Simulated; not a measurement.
# C3H9BO3: relaxing the atoms and harmonic vibrations, part 3 of 3

Aim: for C3H9BO3, 3 runs in a chain (relaxing the atoms and harmonic vibrations).

DFT PBE+D3(BJ), Gaussian basis def2-SVP, and further levels as typed in the inputs.

## 4. Harmonic vibrations

It takes the final geometry of step 3.

The input, input.yaml:

```yaml
crystal:
  periodic: [false, false, false]
  atoms:
    - { symbol: C, position_ang: [0.38380846, -2.35964046, 0.39246671] }
    - { symbol: O, position_ang: [-0.4941755, -1.25917433, 0.18957523] }
    - { symbol: B, position_ang: [3.76e-05, -4.246e-05, 8.947e-05] }
    - { symbol: O, position_ang: [-0.85507676, 1.04724183, -0.19366183] }
    - { symbol: C, position_ang: [-2.26253641, 0.8422987, -0.20075887] }
    - { symbol: O, position_ang: [1.34935783, 0.21184094, 0.00432562] }
    - { symbol: C, position_ang: [1.87873046, 1.51734478, -0.19174291] }
    - { symbol: H, position_ang: [1.04586271, -2.49674802, -0.46471938] }
    - { symbol: H, position_ang: [-0.2325695, -3.24836099, 0.51879623] }
    - { symbol: H, position_ang: [0.99635047, -2.21379908, 1.28432213] }
    - { symbol: H, position_ang: [-2.5548939, 0.15349473, -0.9957192] }
    - { symbol: H, position_ang: [-2.73121415, 1.81033649, -0.37090987] }
    - { symbol: H, position_ang: [-2.60494257, 0.43670736, 0.75325722] }
    - { symbol: H, position_ang: [1.58366938, 1.91870555, -1.16320272] }
    - { symbol: H, position_ang: [2.96386491, 1.43815727, -0.14793928] }
    - { symbol: H, position_ang: [1.53372697, 2.20163869, 0.58581946] }
basis:
  gaussian: { orbitals: def2-TZVP }
hamiltonian:
  xc: { name: B3LYP }
  dispersion: d3bj
phonons: {}
```

Started as:

```sh
$ dft run input.yaml --threads 2 --pin off --max-ram 6144MiB --backend cpu --events-out ev --progress --plain --runs-dir out
```

What it wrote (excerpt; [...] marks lines left out):

```text
Warning: RAYON_NUM_THREADS=2 ignored (pool sized by the plan → 2); use --threads N
[...]
Functional definition: B3LYP
[...]
1558 factors; their error is unknown
[...]
mean field -10083.10324257 eV, -370.5472095916 hartree, gradient 3.0e-5 eV, S^2 0.000000; 0 other end points of the search recorded, 0 dependent functions left out
[...]
reference -10083.10357710 eV, -370.5472218854 hartree; 28, 28 occupied and 243, 243 virtual orbitals, 1558 factors
[...]
reference -10083.10339809 eV, -370.5472153069 hartree; 28, 28 occupied and 243, 243 virtual orbitals, 1558 factors
[...]
1558 factors; their error is unknown
[...]
mean field -10083.10307296 eV, -370.5472033586 hartree, gradient 2.2e-6 eV, S^2 0.000000; 0 other end points of the search recorded, 0 dependent functions left out
[...]
reference -10083.10340749 eV, -370.5472156524 hartree; 28, 28 occupied and 243, 243 virtual orbitals, 1558 factors
[...]
1558 factors; their error is unknown
```

## 5. More of the same log: n-vib

The log, continued (excerpt; [...] marks lines left out):

```text
mean field -10083.10313226 eV, -370.5472055380 hartree, gradient 2.2e-6 eV, S^2 0.000000; 0 other end points of the search recorded, 0 dependent functions left out
[...]
reference -10083.10346684 eV, -370.5472178333 hartree; 28, 28 occupied and 243, 243 virtual orbitals, 1558 factors
[...]
1558 factors; their error is unknown
[...]
reference -10083.10350483 eV, -370.5472192296 hartree; 28, 28 occupied and 243, 243 virtual orbitals, 1558 factors
[...]
1558 factors; their error is unknown
mean field -10083.10319256 eV, -370.5472077538 hartree, gradient 2.2e-6 eV, S^2 0.000000; 0 other end points of the search recorded, 0 dependent functions left out
[...]
reference -10083.10352713 eV, -370.5472200491 hartree; 28, 28 occupied and 243, 243 virtual orbitals, 1558 factors
[...]
1558 factors; their error is unknown
[...]
```

## 6. More of the same log: n-vib

Output, continued (excerpt; [...] marks lines left out):

```text
mean field -10083.10318777 eV, -370.5472075777 hartree, gradient 2.2e-6 eV, S^2 0.000000; 0 other end points of the search recorded, 0 dependent functions left out
[...]
reference -10083.10352224 eV, -370.5472198692 hartree; 28, 28 occupied and 243, 243 virtual orbitals, 1558 factors
[...]
1558 factors; their error is unknown
[...]
Atom 12 at    -2.604943     0.436707     0.753257 Å, force    -0.000005     0.000071    -0.000172 eV/Å
Atom 13 at     1.583669     1.918706    -1.163203 Å, force     0.000128     0.000025     0.000122 eV/Å
Atom 14 at     2.963865     1.438157    -0.147939 Å, force    -0.000178     0.000087    -0.000060 eV/Å
Atom 15 at     1.533727     2.201639     0.585819 Å, force     0.000112    -0.000038    -0.000160 eV/Å
Dipole moment:    -0.000025     0.000003    -0.000050 e Å
[...]
```

It took 31 min on 2 threads of Intel Xeon at 2.50GHz (Skylake/Cascade Lake), shared host; peak memory 0.9 GiB.

Harmonic frequencies from the force constants, with rigid motions projected out (i: imaginary):

```
mode  cm⁻¹
   1    69
   2    70
   3    72
   4   106
   5   176
   6   176
   7   182
   8   182
   9   301
  10   524
  11   524
  12   678
  13   738
  14  1050
  15  1050
  16  1137
  17  1185
  18  1185
  19  1185
  20  1200
  21  1200
  22  1242
  23  1379
  24  1379
  25  1485
  26  1498
  27  1498
  28  1498
  29  1500
  30  1500
  31  1504
  32  1518
  33  1518
  34  3029
  35  3029
  36  3030
  37  3088
  38  3088
  39  3089
  40  3116
  41  3116
  42  3116
```

## 7. Summary of results

The summary covers parts 1 to 3.

| step | level | energy above the lowest (eV) | charge | 2S+1 typed | ⟨S²⟩ | dipole (D) | time |
| --- | --- | --- | --- | --- | --- | --- | --- |
| 2 | PBE+D3(BJ), Gaussian basis def2-SVP | n/a | 0 | 1 | 0.00 | 0.05 | 2.8 min |
| 3 | B3LYP+D3(BJ), Gaussian basis def2-TZVP | 0.000 | 0 | 1 | 0.00 | 0.00 | 17 min |
| 4 | B3LYP+D3(BJ), Gaussian basis def2-TZVP | 0.000 | 0 | 1 | 0.00 | 0.00 | 31 min |

Energies compare only among runs of one formula, size, charge, level and basis; each such set counts from its lowest member.

| quantity | value |
| --- | --- |
| harmonic frequencies (step 4) | 69 to 3116 cm⁻¹ |
| zero-point energy (step 4) | 3.608 eV |

In step 4 all modes are real: a minimum.
